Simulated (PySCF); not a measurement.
# C₂H₃FSe: NMR shieldings, spin-spin couplings, relativistic core levels, part 2 of 2

PySCF 2.14.0. Atoms count from 0. Earlier steps stand in the parts before.

## 7. NMR shieldings: PBE0/pcJ-1 Se:dyall-v2z, non-relativistic

Job settings and geometry (Å):

```
{"job": {"kind": "hnmr", "xc": "PBE0", "basis": {"default": "pcJ-1", "Se": "dyall-v2z"}, "rel": "nr"}, "charge": 0, "multiplicity": 1}
C     -0.689827    -0.042991     0.031726
C      0.790471     0.022528    -0.043384
F      1.341930    -0.983607     0.619522
Se     1.783915     1.213950    -0.858291
H     -1.004572     0.012122     1.087687
H     -1.032274    -1.019220    -0.350646
H     -1.155278     0.767579    -0.537503
```

With the program's defaults for keys left out, this is: PBE0/pcJ-1 Se:dyall-v2z GIAO NMR shielding, non-relativistic, Gaussian nuclei, gas phase.

Standard output:

```text
non-relativistic SCF
coarse grid: 30408 points
cycle   1  E = -2578.8460464772  dE = -1.772e+01  |g| = 2.069e+00  |ddm| = 2.365e+00
cycle   2  E = -2578.7173237755  dE =  1.287e-01  |g| = 1.177e+00  |ddm| = 1.009e+00
cycle   3  E = -2578.7414202306  dE = -2.410e-02  |g| = 8.258e-01  |ddm| = 1.341e+00
cycle   4  E = -2578.9106401756  dE = -1.692e-01  |g| = 3.210e-01  |ddm| = 9.459e-01
cycle   5  E = -2578.9288635012  dE = -1.822e-02  |g| = 5.970e-02  |ddm| = 2.736e-01
cycle   6  E = -2578.9292576148  dE = -3.941e-04  |g| = 3.269e-02  |ddm| = 6.835e-02
cycle   7  E = -2578.9294674474  dE = -2.098e-04  |g| = 4.102e-03  |ddm| = 2.595e-02
cycle   8  E = -2578.9294706393  dE = -3.192e-06  |g| = 5.344e-04  |ddm| = 4.018e-03
final grid: 63216 points
cycle   9  E = -2578.9294419555  dE =  1.229e-07  |g| = 9.318e-04  |ddm| = 1.473e-03
cycle  10  E = -2578.9294411991  dE =  7.564e-07  |g| = 1.992e-03  |ddm| = 2.584e-03
cycle  11  E = -2578.9294421545  dE = -9.554e-07  |g| = 1.592e-04  |ddm| = 1.819e-03
cycle  12  E = -2578.9294421597  dE = -5.278e-09  |g| = 1.843e-05  |ddm| = 1.225e-04
converged SCF energy = -2578.9294421597
check of the scalar solution
cycle   1  E = -2578.9294421597  dE = -2.579e+03  |FDS-SDF| = 1.843e-05
cycle   2  E = -2578.9294421596  dE =  1.519e-10  |FDS-SDF| = 2.978e-05
converged, E = -2578.9294421596

Field gradients (au) and densities at the nuclei (bohr^-3)
atom        Vxx        Vyy        Vzz        centre      nuclear mean
  0 C     -0.0184    -0.0843     0.1027        125.165        125.162
  1 C      0.2030     0.2906    -0.4937        125.479        125.477
  2 F     -0.7654    -1.8712     2.6366        444.910        444.884
  3 Se     2.4507     3.2910    -5.7417      26786.820      26766.445
  4 H     -0.1313    -0.1458     0.2772          0.462          0.462
  5 H     -0.1314    -0.1460     0.2774          0.463          0.463
  6 H     -0.1370    -0.1496     0.2867          0.470          0.470

Core orbital energies (eV)
atom   shell        mean    spread
  3 Se 1s       -12359.376   0.000
  3 Se 2s        -1582.791   0.000
  3 Se 3s         -214.259   0.000
  3 Se 4s          -19.484   0.000
  3 Se 2p        -1419.732   0.087
  3 Se 3p         -157.725   0.333
  3 Se 3d          -57.732   0.361

Shielding tensors (ppm)
atom      isotropic    diamagn.    paramagn.     s11        s22        s33       span
  0 C       146.85      250.32     -103.47     124.17     127.26     189.12      64.95
  1 C       -71.59      248.52     -320.11    -321.58      42.99      63.83     385.42
  2 F        47.00      474.86     -427.85    -235.91      50.26     326.66     562.57
  3 Se      396.57     3000.63    -2604.07    -968.12     437.19    1720.62    2688.74
  4 H        28.70       28.49        0.21      25.63      26.77      33.71       8.08
  5 H        28.74       28.53        0.21      25.55      26.90      33.77       8.22
  6 H        28.25       29.07       -0.82      24.07      29.25      31.43       7.35
```

It took 19 s on 1 thread of Arm Neoverse V1, shared host; peak memory 0.95 GiB.

## 8. Spin-spin couplings: PBE0/pcJ-1 Se:dyall-v2z, non-relativistic

The job, as its differences from that of step 7:

```diff
@@ -1,2 +1,2 @@
-{"job": {"kind": "hnmr", "xc": "PBE0", "basis": {"default": "pcJ-1", "Se": "dyall-v2z"}, "rel": "nr"}, "charge": 0, "multiplicity": 1}
+{"job": {"kind": "hj", "xc": "PBE0", "basis": {"default": "pcJ-1", "Se": "dyall-v2z"}, "rel": "nr", "atoms": [3]}, "charge": 0, "multiplicity": 1}
 C     -0.689827    -0.042991     0.031726
```

With the program's defaults for keys left out, this is: PBE0/pcJ-1 Se:dyall-v2z indirect spin-spin coupling, non-relativistic, Gaussian nuclei, gas phase.

Standard output:

```text
non-relativistic SCF
coarse grid: 30408 points
cycle   1  E = -2578.8460464772  dE = -1.772e+01  |g| = 2.069e+00  |ddm| = 2.365e+00
cycle   2  E = -2578.7173237755  dE =  1.287e-01  |g| = 1.177e+00  |ddm| = 1.009e+00
cycle   3  E = -2578.7414202306  dE = -2.410e-02  |g| = 8.258e-01  |ddm| = 1.341e+00
cycle   4  E = -2578.9106401756  dE = -1.692e-01  |g| = 3.210e-01  |ddm| = 9.459e-01
cycle   5  E = -2578.9288635012  dE = -1.822e-02  |g| = 5.970e-02  |ddm| = 2.736e-01
cycle   6  E = -2578.9292576148  dE = -3.941e-04  |g| = 3.269e-02  |ddm| = 6.835e-02
cycle   7  E = -2578.9294674474  dE = -2.098e-04  |g| = 4.102e-03  |ddm| = 2.595e-02
cycle   8  E = -2578.9294706393  dE = -3.192e-06  |g| = 5.344e-04  |ddm| = 4.018e-03
final grid: 63216 points
cycle   9  E = -2578.9294419555  dE =  1.229e-07  |g| = 9.318e-04  |ddm| = 1.473e-03
cycle  10  E = -2578.9294411991  dE =  7.564e-07  |g| = 1.992e-03  |ddm| = 2.584e-03
cycle  11  E = -2578.9294421545  dE = -9.554e-07  |g| = 1.592e-04  |ddm| = 1.819e-03
cycle  12  E = -2578.9294421597  dE = -5.278e-09  |g| = 1.843e-05  |ddm| = 1.225e-04
converged SCF energy = -2578.9294421597
two-component SCF
cycle   1  E = -2578.9294421597  dE = -2.579e+03  |FDS-SDF| = 1.843e-05
cycle   2  E = -2578.9294421596  dE =  1.050e-10  |FDS-SDF| = 2.978e-05
converged, E = -2578.9294421596

Indirect spin-spin couplings
  i        j     bonds      J/Hz   K/1e19 T2/J   anisotropy/Hz
  3  77Se   0  13C    2       -5.51       -9.52        59.6
  3  77Se   1  13C    1     -222.71     -384.80      -387.7
  3  77Se   2  19F    2     -323.63     -149.41     -1131.0
  3  77Se   4   1H    3       -2.19       -0.95        98.5
  3  77Se   5   1H    3       -1.74       -0.76        93.3
  3  77Se   6   1H    3       -2.47       -1.07       -12.8
```

It took 41 s on 1 thread of Arm Neoverse V1, shared host; peak memory 0.81 GiB.

## 9. Shieldings side by side

```
                                              run    Se3     C1     C0    F2    H4    H5    H6  time
      step 3, PBE0/pcJ-1 Se:dyall-v2z, spin–orbit  642.9  -52.8  140.5  49.7  31.0  30.9  28.1  90 s
       step 6, PBE0/pcJ-1 Se:dyall-v2z, spin-free  308.7  -73.2  146.9  45.4  28.7  28.7  28.2  21 s
step 7, PBE0/pcJ-1 Se:dyall-v2z, non-relativistic  396.6  -71.6  146.8  47.0  28.7  28.7  28.2  19 s
```

## 10. Outcome

What follows sums up all 2 parts.

| quantity | value |
| --- | --- |
| point group | Cs |
| rotational constants (main isotopes) | 10.24, 2.97, 2.33 GHz |
| energy from spin-orbit coupling (step 3, PBE0/pcJ-1 Se:dyall-v2z, spin–orbit) | -0.0644 Eh |
| shieldings (step 3, PBE0/pcJ-1 Se:dyall-v2z, spin–orbit) | C0 140.5, C1 -52.8, F2 49.7, Se3 642.9 ppm |
| energy from spin-orbit coupling (step 4, PBE0/pcJ-1 Se:dyall-v2z, spin–orbit) | -0.0644 Eh |
| largest reduced coupling (step 4, PBE0/pcJ-1 Se:dyall-v2z, spin–orbit) | Se3–C1: J = -259.2 Hz, K = -448·10¹⁹ T²/J |
| Se3 3d5/2 binding energy (step 5, PBE0/pcJ-1 Se:dyall-v2z, spin–orbit) | 61.2 eV, 3d3/2 62.1 eV |
| energy from spin-orbit coupling (step 5, PBE0/pcJ-1 Se:dyall-v2z, spin–orbit) | -0.0644 Eh |
| shieldings (step 6, PBE0/pcJ-1 Se:dyall-v2z, spin-free) | C0 146.9, C1 -73.2, F2 45.4, Se3 308.7 ppm |
| shieldings (step 7, PBE0/pcJ-1 Se:dyall-v2z, non-relativistic) | C0 146.8, C1 -71.6, F2 47.0, Se3 396.6 ppm |
| largest reduced coupling (step 8, PBE0/pcJ-1 Se:dyall-v2z, non-relativistic) | Se3–C1: J = -222.7 Hz, K = -385·10¹⁹ T²/J |

The start of the PBE0/def2-SVP relaxation was shaken at random by about 0.01 Å, so part of the energy gained, and of the first lengths quoted, undoes that. Over 9 steps the energy fell by 0.060 eV; of the close pairs, C0–C1 changed most, 1.454 to 1.484 Å. In step 3, Se3 has the widest tensor, 2567 ppm. Se3 moves most between the runs, by 334 ppm; the labels say what changes from run to run.
